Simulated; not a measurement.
# CoSi2: relaxing cell and atoms, part 2 of 4

Aim: for CoSi2, 4 runs in a chain (relaxing cell and atoms).

DFT r2SCAN, scalar-relativistic, plane waves, PAW.

### Step 3. Relaxing cell and atoms

It takes the final geometry of step 2: the cell is strained.

The input, input.yaml:

```yaml
crystal:
  lattice:
    - [5.3415559763, 0.0, 0.0]
    - [0.0, 5.3415559763, 0.0]
    - [0.0, 0.0, 5.2937211466]
  atoms:
    - { symbol: Co, position: [0.0, 0.0, 0.0] }
    - { symbol: Co, position: [0.0, 0.5, 0.5] }
    - { symbol: Co, position: [0.5, 0.0, 0.5] }
    - { symbol: Co, position: [0.5, 0.5, 0.0] }
    - { symbol: Si, position: [0.25, 0.25, 0.25] }
    - { symbol: Si, position: [0.75, 0.75, 0.75] }
    - { symbol: Si, position: [0.25, 0.75, 0.75] }
    - { symbol: Si, position: [0.75, 0.25, 0.25] }
    - { symbol: Si, position: [0.75, 0.25, 0.75] }
    - { symbol: Si, position: [0.25, 0.75, 0.25] }
    - { symbol: Si, position: [0.75, 0.75, 0.25] }
    - { symbol: Si, position: [0.25, 0.25, 0.75] }
scf:
  occupations: { method: methfessel_paxton, width: 0.1 }
output:
  forces: true
  stress: true
  eigenvalues: true
kpoints:
  mp_grid: { grid: [10, 10, 10] }
hamiltonian:
  xc: r2scan
relax:
  f_tol: 0.005
  adjacent_minimum: "off"
  cell: { stress_tol: 0.03, fix: [a, b, angles] }
```

Run with:

```bash
dft run input.yaml --threads 4 --pin off --max-ram 10240MiB --backend cpu --events-out ev --progress --plain --runs-dir out
```

Standard output:

```text
Warning: RAYON_NUM_THREADS=4 ignored (pool sized by the plan → 4); use --threads N
Engine: dft, x86_64-unknown-linux-gnu
Pseudopotentials: kind: paw
Pseudopotential: Co, paw, valence charge 17, recommended cutoff 500 eV (meta_gga), Co.paw
Pseudopotential: Si, paw, valence charge 4, recommended cutoff 500 eV (meta_gga), Si.paw
Functional definition: r2SCAN
  parameter k0 = 0.174
  parameter k1 = 0.065
  parameter a1 = 4.9479
  exchange = r2scan_x(k0 = k0, k1 = k1, a1 = a1)
  correlation = r2scan_c
Crystal: 12 atoms, lattice volume = 151.042 Å³
Basis set: ecut = 500 eV, 3855 PW (Γ), exchange–correlation on 160×160×160 points (64 copies of the dense FFT grid, shifted against one another)
Bands: 62, of which v1, the nominal top of the filled ones, is band 50 counted from 1 (49 counted from 0)
Symmetry: 64 space group operations
Space group: I4/mmm (ITA 139), of the structure as read, at distance tolerance 5.3e-5 Å
k-points: 126 of 1000
Non-local potential: Co, projectors of the file, l = 0: 3, l = 1: 2, l = 2: 3, l = 3: 1
Non-local potential: Si, projectors of the file, l = 0: 2, l = 1: 2, l = 2: 2
PAW form: soft (Blöchl's): semilocal exchange-correlation on the pseudo side does not see the compensation charge
PAW frozen core: Co, regenerated for the run's functional (the file was generated under x = pbe(κ = 0.804, μ = 0.2195149727645171), c = pbe(β = 0.06672455060314922))
PAW frozen core: Si, regenerated for the run's functional (the file was generated under x = pbe(κ = 0.804, μ = 0.2195149727645171), c = pbe(β = 0.06672455060314922))
PAW one-centre angular grid: Co, 590 points (default); XC on 160 Gauss nodes
PAW one-centre angular grid: Si, 302 points (default); XC on 160 Gauss nodes
Initial density: superposition of atomic densities (neutral atoms: chi_scale 0, normalization atom), corrected by the library's trained network
Initial wavefunctions: pseudopotential atomic-orbital guess
Functional: x = r2scan, c = r2scan; τ floored in thin density (d = 2e-4 eV/Å³)
SCF iter   1: F=—  HF=-25643.260215 eV  |F-HF|=—  |Δ(HF+E_count)|=         —  Δρ=1.78e-2  dr2=3.72e-1  dr2_τ=2.76e-1  ethr=1.77e-3  ⟨swp⟩=7.6  Hψ=32970  notcnv=0  defer=104
preconditioner: auto → Kerker (q_TF=auto, 2.547 Å⁻¹)  [metal: Δε(μ)=0.003 eV  Ē_g=7.617 eV  σ=0.100 eV  W_gap=0.02  n_scr=32 (ndim 8)  ℏωp=24.9 eV  f_vac=0.002  D(μ)=3.36/eV (n_scr^D=18)]
SCF iter   2: F=—  HF=-25643.613057 eV  |F-HF|=—  |Δ(HF+E_count)|=   3.53e-1  S|Δr|=    0.00e0  Δρ=1.85e-2  dr2=3.16e-1  dr2_τ=1.80e-3  ethr=3.72e-4  ⟨swp⟩=2.2  Hψ=14301  notcnv=0  defer=624
SCF iter   3: F=—  HF=-25643.574706 eV  |F-HF|=—  |Δ(HF+E_count)|=   3.84e-2  S|Δr|=    0.00e0  Δρ=5.86e-3  dr2=4.32e-2  dr2_τ=2.60e-4  ethr=3.16e-4  ⟨swp⟩=2.0  Hψ=10904  notcnv=0  defer=624
SCF iter   4: F=—  HF=-25643.572934 eV  |F-HF|=—  |Δ(HF+E_count)|=   1.77e-3  S|Δr|=    0.00e0  Δρ=1.39e-3  dr2=2.27e-3  dr2_τ=1.05e-4  ethr=4.32e-5  ⟨swp⟩=2.0  Hψ=8930  notcnv=0  defer=624
SCF iter   5: F=—  HF=-25643.573098 eV  |F-HF|=—  |Δ(HF+E_count)|=   1.64e-4  S|Δr|=    0.00e0  Δρ=1.71e-3  dr2=3.00e-3  dr2_τ=1.16e-4  ethr=2.27e-6  ⟨swp⟩=2.0  Hψ=11200  notcnv=0  defer=624
SCF iter   6: F=—  HF=-25643.572827 eV  |F-HF|=—  |Δ(HF+E_count)|=   2.71e-4  S|Δr|=    0.00e0  Δρ=1.88e-4  dr2=3.36e-5  dr2_τ=7.12e-6  ethr=2.27e-6  ⟨swp⟩=2.0  Hψ=9312  notcnv=0  defer=624
SCF iter   7: F=—  HF=-25643.572848 eV  |F-HF|=—  |Δ(HF+E_count)|=   2.14e-5  S|Δr|=    0.00e0  Δρ=9.05e-5  dr2=1.03e-5  dr2_τ=3.34e-7  ethr=3.36e-8  ⟨swp⟩=2.0  Hψ=12027  notcnv=0  defer=624
SCF iter   8: F=—  HF=-25643.572850 eV  |F-HF|=—  |Δ(HF+E_count)|=   1.42e-6  S|Δr|=    0.00e0  Δρ=3.42e-5  dr2=1.31e-6  dr2_τ=4.74e-8  ethr=1.03e-8  ⟨swp⟩=2.5  Hψ=11576  notcnv=0  defer=624
SCF iter   9: F=-25643.572850 eV  HF=-25643.572850 eV  |F-HF|=2.98e-8  |Δ(HF+E_count)|=   6.18e-8  S|Δr|=    0.00e0  Δρ=6.00e-6  dr2=4.19e-8  dr2_τ=2.32e-9  ethr=1.00e-10  ⟨swp⟩=11.1  Hψ=35502  notcnv=0
SCF 1 converged in 9 iterations: F = -25643.572850 eV  dr2 = 4.19e-8
relax step   1: F+E_penalty+E_count = -25643.57284973 eV  Δ(F+E_penalty+E_count) = +0.000e0 eV  max|allowed force component| = 2.299e-17 eV/Å  Δτ_max = 0.0000 Å  P = -1.161 GPa  Ω = 151.042 Å³  fix = [a, b, alpha, beta, gamma]  reactions: a -1.481, b -1.481 GPa  (9 SCF iters, dr2 threshold 1.00e-7 eV, accepted)
Crystal: 12 atoms, lattice volume = 150.885 Å³
Initial density: handed on by an earlier stage of this run
Initial wavefunctions: those handed on with the density
iter 1 solved again at ethr=1.49e-8 eV; its pass at ethr=3.10e-3 eV (dr2=1.49e-5 eV) is discarded
SCF iter   1: F=—  HF=-25643.573121 eV  |F-HF|=—  |Δ(HF+E_count)|=         —  Δρ=1.19e-4  dr2=1.51e-5  dr2_τ=2.59e-4  ethr=1.49e-8  ⟨swp⟩=3.4  Hψ=36600  notcnv=0
preconditioner: auto → Kerker (q_TF=auto, 2.548 Å⁻¹)  [metal: Δε(μ)=0.022 eV  Ē_g=7.589 eV  σ=0.100 eV  W_gap=0.19  n_scr=32 (ndim 8)  ℏωp=24.9 eV  f_vac=0.000  D(μ)=3.69/eV (n_scr^D=26)]
SCF iter   2: F=—  HF=-25643.573269 eV  |F-HF|=—  |Δ(HF+E_count)|=   1.49e-4  S|Δr|=    0.00e0  Δρ=9.04e-5  dr2=1.10e-5  dr2_τ=1.62e-7  ethr=1.49e-8  ⟨swp⟩=2.0  Hψ=14144  notcnv=0
SCF iter   3: F=—  HF=-25643.573271 eV  |F-HF|=—  |Δ(HF+E_count)|=   2.28e-6  S|Δr|=    0.00e0  Δρ=1.30e-4  dr2=1.52e-5  dr2_τ=1.42e-7  ethr=1.10e-8  ⟨swp⟩=2.0  Hψ=10804  notcnv=0
SCF iter   4: F=—  HF=-25643.573270 eV  |F-HF|=—  |Δ(HF+E_count)|=   1.37e-6  S|Δr|=    0.00e0  Δρ=2.35e-5  dr2=1.27e-6  dr2_τ=4.07e-8  ethr=1.10e-8  ⟨swp⟩=2.0  Hψ=10487  notcnv=0
SCF iter   5: F=-25643.573270 eV  HF=-25643.573270 eV  |F-HF|=1.54e-8  |Δ(HF+E_count)|=   6.26e-8  S|Δr|=    0.00e0  Δρ=1.42e-5  dr2=2.07e-7  dr2_τ=6.02e-9  ethr=6.81e-10  ⟨swp⟩=5.0  Hψ=27399  notcnv=0
SCF 2 converged in 5 iterations: F = -25643.573270 eV  dr2 = 2.07e-7
relax step   2: F+E_penalty+E_count = -25643.57327001 eV  Δ(F+E_penalty+E_count) = -4.203e-4 eV  max|allowed force component| = 3.021e-17 eV/Å  Δτ_max = 0.0000 Å  P = -0.961 GPa  Ω = 150.885 Å³  energy of the carried Pulay correction = +4.793e-5 eV  fix = [a, b, alpha, beta, gamma]  reactions: a -1.320, b -1.320 GPa  (5 SCF iters, dr2 threshold 6.81e-7 eV, accepted)
Crystal: 12 atoms, lattice volume = 150.750 Å³
iter 1 solved again at ethr=1.25e-8 eV; its pass at ethr=3.10e-3 eV (dr2=1.25e-5 eV) is discarded
SCF iter   1: F=—  HF=-25643.573302 eV  |F-HF|=—  |Δ(HF+E_count)|=         —  Δρ=1.06e-4  dr2=1.28e-5  dr2_τ=1.94e-4  ethr=1.25e-8  ⟨swp⟩=3.3  Hψ=36148  notcnv=0
preconditioner: auto → Kerker (q_TF=auto, 2.548 Å⁻¹)  [metal: Δε(μ)=0.025 eV  Ē_g=7.595 eV  σ=0.100 eV  W_gap=0.21  n_scr=32 (ndim 8)  ℏωp=24.9 eV  f_vac=0.000  D(μ)=3.67/eV (n_scr^D=26)]
SCF iter   2: F=—  HF=-25643.573412 eV  |F-HF|=—  |Δ(HF+E_count)|=   1.10e-4  S|Δr|=    0.00e0  Δρ=7.87e-5  dr2=9.06e-6  dr2_τ=1.35e-7  ethr=1.25e-8  ⟨swp⟩=2.0  Hψ=14131  notcnv=0
SCF iter   3: F=—  HF=-25643.573414 eV  |F-HF|=—  |Δ(HF+E_count)|=   1.45e-6  S|Δr|=    0.00e0  Δρ=1.11e-4  dr2=1.13e-5  dr2_τ=1.11e-7  ethr=9.06e-9  ⟨swp⟩=2.0  Hψ=10698  notcnv=0
SCF iter   4: F=—  HF=-25643.573413 eV  |F-HF|=—  |Δ(HF+E_count)|=   8.97e-7  S|Δr|=    0.00e0  Δρ=1.91e-5  dr2=9.10e-7  dr2_τ=3.21e-8  ethr=9.06e-9  ⟨swp⟩=2.0  Hψ=10198  notcnv=0
SCF iter   5: F=-25643.573413 eV  HF=-25643.573413 eV  |F-HF|=9.70e-9  |Δ(HF+E_count)|=   2.80e-8  S|Δr|=    0.00e0  Δρ=1.16e-5  dr2=1.42e-7  dr2_τ=4.59e-9  ethr=1.47e-10  ⟨swp⟩=3.4  Hψ=30507  notcnv=0
the search or the solves at the SCF's close seem to have found levels that the self-consistency loop had missed (the run counts 1). By its estimate they hold under 1e-12 electrons; where the run keeps them, the occupations were computed again with them
SCF 3 converged in 5 iterations: F = -25643.573413 eV  dr2 = 1.42e-7
relax step   3: F+E_penalty+E_count = -25643.57341265 eV  Δ(F+E_penalty+E_count) = -1.426e-4 eV  max|allowed force component| = 2.892e-17 eV/Å  Δτ_max = 0.0000 Å  P = -0.786 GPa  Ω = 150.750 Å³  energy of the carried Pulay correction = +8.953e-5 eV  fix = [a, b, alpha, beta, gamma]  reactions: a -1.180, b -1.180 GPa  (5 SCF iters, dr2 threshold 1.47e-7 eV, accepted)
Initial wavefunctions: pseudopotential atomic-orbital guess (no wavefunctions were taken with the density)
iter 1 solved again at ethr=3.60e-6 eV; its pass at ethr=3.10e-3 eV (dr2=3.60e-3 eV) is discarded
SCF iter   1: F=—  HF=-25643.573322 eV  |F-HF|=—  |Δ(HF+E_count)|=         —  Δρ=1.48e-5  dr2=1.94e-7  dr2_τ=3.82e-8  ethr=3.60e-6  ⟨swp⟩=3.0  Hψ=51653  notcnv=0
eigensolver tolerance schedule: the retry pair's looser diagonalisation over-reported the residual by 18554.35 of it (diagonalisation noise at an unbounded share of the residual, at the tolerance the schedule requests for it); recorded, not acted on — ethr = c·dr2/N_el stays at c = 1.0e-1
SCF iter   2: F=—  HF=-25643.573323 eV  |F-HF|=—  |Δ(HF+E_count)|=   8.10e-7  S|Δr|=    0.00e0  Δρ=5.79e-6  dr2=4.73e-8  dr2_τ=5.01e-9  ethr=1.94e-10  ⟨swp⟩=3.2  Hψ=16400  notcnv=0
SCF iter   3: F=—  HF=-25643.573323 eV  |F-HF|=—  |Δ(HF+E_count)|=   4.10e-8  S|Δr|=    0.00e0  Δρ=1.81e-5  dr2=3.24e-7  dr2_τ=3.23e-9  ethr=4.73e-11  ⟨swp⟩=2.0  Hψ=13911  notcnv=0  recentre
SCF iter   4: F=—  HF=-25643.573323 eV  |F-HF|=—  |Δ(HF+E_count)|=   3.48e-8  S|Δr|=    0.00e0  Δρ=3.38e-6  dr2=1.28e-8  dr2_τ=2.04e-10  ethr=4.73e-11  ⟨swp⟩=2.0  Hψ=14118  notcnv=0
SCF iter   5: F=—  HF=-25643.573323 eV  |F-HF|=—  |Δ(HF+E_count)|=   3.28e-9  S|Δr|=    0.00e0  Δρ=3.74e-6  dr2=1.51e-8  dr2_τ=4.49e-10  ethr=1.28e-11  ⟨swp⟩=2.8  Hψ=13861  notcnv=0
SCF iter   6: F=—  HF=-25643.573323 eV  |F-HF|=—  |Δ(HF+E_count)|=   1.14e-9  S|Δr|=    0.00e0  Δρ=1.36e-6  dr2=1.77e-9  dr2_τ=3.98e-11  ethr=1.28e-11  ⟨swp⟩=2.0  Hψ=9994  notcnv=0
SCF iter   7: F=—  HF=-25643.573323 eV  |F-HF|=—  |Δ(HF+E_count)|=  5.09e-11  S|Δr|=    0.00e0  Δρ=4.47e-7  dr2=2.01e-10  dr2_τ=7.34e-12  ethr=1.77e-12  ⟨swp⟩=1.0  Hψ=7812  notcnv=0
SCF iter   8: F=-25643.573323 eV  HF=-25643.573323 eV  |F-HF|=7.28e-12  |Δ(HF+E_count)|=  2.18e-11  S|Δr|=    0.00e0  Δρ=2.20e-8  dr2=2.75e-13  dr2_τ=6.14e-14  ethr=1.00e-12  ⟨swp⟩=4.9  Hψ=28553  notcnv=0
SCF 4 converged in 8 iterations: F = -25643.573323 eV  dr2 = 2.75e-13
relax step   4: F+E_penalty+E_count = -25643.57332312 eV  Δ(F+E_penalty+E_count) = +8.952e-5 eV  max|allowed force component| = 3.486e-17 eV/Å  Δτ_max = 0.0000 Å  P = -0.786 GPa  Ω = 150.750 Å³  fix = [a, b, alpha, beta, gamma]  reactions: a -1.180, b -1.180 GPa  stress off target by 2.37e-3 GPa on what of the cell is left free  SCF on the basis re-selected at this cell (its energy is not comparable with the rows above)  (8 SCF iters)
basis re-selected at this cell: Δ(F+E_penalty+E_count) = +8.952e-5 eV, ΔP = -0.000 GPa vs the last step (what re-selecting the basis moved, of the pressure what is left beyond the Pulay correction that the steps carried, after the strain that the cell walked since its last selection, with what the two solves' SCF thresholds leave and, on support functions, any second-order correction that the steps lacked; it is no measure of the basis error at this ecutwfc). This SCF's stress stands 2.37e-3 GPa from its target on what of the cell is left free (relax.cell.stress_tol is 3.00e-2 GPa) and its largest allowed force component is 3.49e-17 eV/Å (relax.f_tol is 5.00e-3 eV/Å): within both
SCF converged after 8 iterations
Stability not checked: this state was not tested for a lower state beside it, because cold or Methfessel-Paxton smearing, or corrected tetrahedra, fill the levels in a way that the test cannot read (fill_not_monotonic; see scf.lower_state_search)
Free energy (F): -25643.573323 eV
Harris-Foulkes:  -25643.573323 eV  (|F-HF|=7.28e-12)
Internal energy: -25643.572796 eV  (E = F + TS)
E sigma→0 (E₀):  -25643.573191 eV
Entropy (-TS):   -0.000527 eV (-0.044 meV/atom)
Fermi energy:    13.075809 eV
--- Per-component energies (eV) ---
  E_band       = -1208.085700
  E_kinetic    = 2200.585448
  E_local      = -16316.034587  (includes V_loc(G=0)·N_el)
  E_nonlocal   = 2007.096470
  E_hartree    = 7119.605434
  E_xc         = -1063.543040
  E_vxc        = -1353.063688  (∫ρ·V_xc dr)
  E_paw        = -10256.429328  (= ΣΔE_a)
  E_vpaw       = -2064.471898  (= ΣTr[D̂ρ^β])
  E_aug_tail   = 0.000185  (compensation charges beyond the density's cutoff)
  E_vtau       = 78.591509  (kinetic-family band-sum trace: ∫τ·v_τ [+ j·A + Jᵃ·Aᵃ] dr)
  E_ewald      = -9333.061090
  E_core_change = -1.792289  (= ΣΔE_core)
  E_smearing   = -0.000527  (= −TS)
  E_closure    = -0.000000  (closes the sum)
  Σ components = -25643.573323   (vs F -25643.573323, Δ=0.00e0)
--- Forces (eV/Å), atoms counted from 1 ---
  atom   1  Co    -0.00000000     0.00000000     0.00000000
  atom   2  Co    -0.00000000    -0.00000000    -0.00000000
  atom   3  Co    -0.00000000    -0.00000000    -0.00000000
  atom   4  Co     0.00000000    -0.00000000    -0.00000000
  atom   5  Si    -0.00000000     0.00000000     0.00000000
  atom   6  Si     0.00000000    -0.00000000    -0.00000000
  atom   7  Si    -0.00000000     0.00000000     0.00000000
  atom   8  Si     0.00000000    -0.00000000     0.00000000
  atom   9  Si    -0.00000000     0.00000000     0.00000000
  atom  10  Si     0.00000000    -0.00000000    -0.00000000
  atom  11  Si    -0.00000000     0.00000000     0.00000000
  atom  12  Si     0.00000000    -0.00000000    -0.00000000
  max |Σ_I F_I| component: 8.67e-18 eV/Å
--- Stress (GPa, compression-positive) ---
       -1.180402       0.000000      -0.000000
        0.000000      -1.180402       0.000000
       -0.000000       0.000000       0.002374
  P = ⅓ Tr σ = -0.7861 GPa (-7.861 kbar)
--- Band table (eV; the first three rows and the last of 126) ---
  k-point 0: bands = ["-85.1268", "-85.1267", "-85.1267", "-85.1267", "-47.0005", "-47.0005", "-46.9987", "-46.9987", "-46.9986", "-46.9986", "-46.9975", "-46.9975", "-46.9892", "-46.9873", "-46.9873", "-46.9861", "-0.8553", "3.4951", "3.4951", "3.6698", "5.3843", "5.3843", "5.3925", "6.3071", "6.4490", "6.4490", "8.7185", "8.7721", "8.7721", "9.0899", "9.0899", "9.0936", "9.0936", "9.2261", "9.2261", "10.9883", "11.0073", "11.0073", "11.0447", "11.0521", "11.0569", "11.0569", "11.0991", "11.0991", "11.1164", "11.1164", "11.6397", "11.6554", "11.6554", "14.5461", "14.9620", "15.0421", "15.0421", "16.2437", "16.2998", "16.2998", "16.6266", "16.6266", "16.7348", "16.7524", "16.8837", "16.8837"]
  k-point 1: bands = ["-85.1268", "-85.1267", "-85.1267", "-85.1267", "-47.0005", "-47.0005", "-46.9986", "-46.9986", "-46.9986", "-46.9986", "-46.9975", "-46.9975", "-46.9891", "-46.9873", "-46.9873", "-46.9862", "-0.8001", "3.2455", "3.5380", "3.5380", "5.4363", "5.4363", "5.8815", "6.2837", "6.2837", "6.3489", "8.6265", "8.7722", "8.7722", "8.9615", "8.9615", "9.0668", "9.0668", "9.2582", "9.2582", "10.9970", "11.0032", "11.0571", "11.0571", "11.1067", "11.1067", "11.1110", "11.1796", "11.1796", "11.1806", "11.1806", "11.6227", "11.6954", "11.6954", "14.5826", "14.9584", "15.1153", "15.1153", "15.7937", "15.7937", "16.2529", "16.4435", "16.4435", "16.5682", "16.8781", "17.7962", "17.7962"]
  k-point 2: bands = ["-85.1268", "-85.1267", "-85.1267", "-85.1267", "-47.0003", "-47.0003", "-46.9987", "-46.9987", "-46.9986", "-46.9986", "-46.9976", "-46.9976", "-46.9889", "-46.9873", "-46.9873", "-46.9864", "-0.6350", "2.5007", "3.6660", "3.6660", "5.5917", "5.5917", "5.8917", "5.8917", "6.4729", "6.8102", "8.3776", "8.4032", "8.4032", "8.7739", "8.7739", "9.0090", "9.0090", "9.6387", "9.6387", "10.8496", "11.0468", "11.0579", "11.0579", "11.0742", "11.0742", "11.2937", "11.3983", "11.3983", "11.4124", "11.4124", "11.5736", "11.8696", "11.8696", "14.6650", "14.9246", "14.9246", "14.9477", "15.3448", "15.3448", "15.9783", "16.2838", "16.8807", "16.8807", "17.3070", "17.9752", "18.8877"]
  k-point 125: bands = ["-85.1268", "-85.1268", "-85.1268", "-85.1268", "-46.9998", "-46.9998", "-46.9998", "-46.9998", "-46.9980", "-46.9980", "-46.9980", "-46.9980", "-46.9873", "-46.9873", "-46.9873", "-46.9873", "2.6819", "2.6819", "2.6819", "2.6819", "3.3140", "3.3140", "3.3140", "3.3140", "9.2574", "9.2574", "9.2574", "9.2574", "9.2907", "9.2907", "9.2907", "9.2907", "10.8453", "10.8453", "10.8453", "10.8453", "11.3704", "11.3704", "11.3704", "11.3704", "11.3760", "11.3760", "11.3760", "11.3760", "12.4883", "12.4883", "12.4883", "12.4883", "12.5722", "12.5722", "12.5722", "12.5722", "16.3177", "16.3177", "16.3177", "16.3177", "16.7824", "16.7824", "16.7824", "16.7824", "16.8038", "16.8038"]
--- Relaxed structure (3 steps of the walk, 3 accepted, 1 SCFs on fresh bases) ---
  F+E_penalty+E_count = -25643.57332312 eV   max|allowed force component| = 3.486e-17 eV/Å   (the final SCF, on the basis selected at the relaxed cell)
  cell:  # Å, volume = 150.7501 Å³
    - [5.3415559763, 7.404909747240361e-128, -9.26551952941479e-99]
    - [7.404909747240361e-128, 5.3415559763, 1.448520915214076e-128]
    - [-9.182544727552172e-99, 1.4355490861059313e-128, 5.283503835926071]
  atoms:
    - { symbol: Co, position: [1.80087265712645e-36, -1.772264089457232e-36, -2.9932940195124622e-36] }
    - { symbol: Co, position: [3.1828865414548545e-36, 0.49999999999999994, 0.5] }
    - { symbol: Co, position: [0.49999999999999994, -2.4060538962829973e-36, 0.5] }
    - { symbol: Co, position: [0.49999999999999994, 0.49999999999999994, -3.845983117059039e-36] }
    - { symbol: Si, position: [0.24999999999999997, 0.24999999999999997, 0.25] }
    - { symbol: Si, position: [0.7499999999999999, 0.7499999999999999, 0.75] }
    - { symbol: Si, position: [0.24999999999999997, 0.7499999999999999, 0.75] }
    - { symbol: Si, position: [0.7499999999999999, 0.24999999999999997, 0.25] }
    - { symbol: Si, position: [0.7499999999999999, 0.24999999999999997, 0.75] }
    - { symbol: Si, position: [0.24999999999999997, 0.7499999999999999, 0.25] }
    - { symbol: Si, position: [0.7499999999999999, 0.7499999999999999, 0.25] }
    - { symbol: Si, position: [0.24999999999999997, 0.24999999999999997, 0.75] }
```

It took 5.5 min on 4 threads of Intel Xeon Platinum 8375C at 2.90GHz (Ice Lake), shared host; peak memory 1.6 GiB.

The steps of the relaxation:

```csv
step,energy from step 1 (eV/cell),largest force component (eV/Å),pressure (GPa),volume (Å³)
1,0.0000,0.0000,-1.16,151.04
2,-0.0004,0.0000,-0.96,150.89
3,-0.0006,0.0000,-0.79,150.75
4,-0.0005,0.0000,-0.79,150.75
```

Step 1 is the start. Step 4 repeats the geometry before it on a plane-wave basis chosen anew for that cell, so its energy need not be comparable with the rows above.

|  | before | after | change |
| --- | --- | --- | --- |
| a (Å) | 5.342 | 5.342 | 0.0 % |
| b (Å) | 5.342 | 5.342 | 0.0 % |
| c (Å) | 5.294 | 5.284 | -0.2 % |
| volume (Å³/atom) | 12.59 | 12.56 | -0.2 % |
| shortest distance (Å) | 2.306 | 2.305 | -0.1 % |
| space group (0.01 Å) | I4/mmm | I4/mmm | same |

The run keeps the 64 symmetry operations of the start, so it could not have lowered the symmetry.

(Part 2 of 4 ends here.)
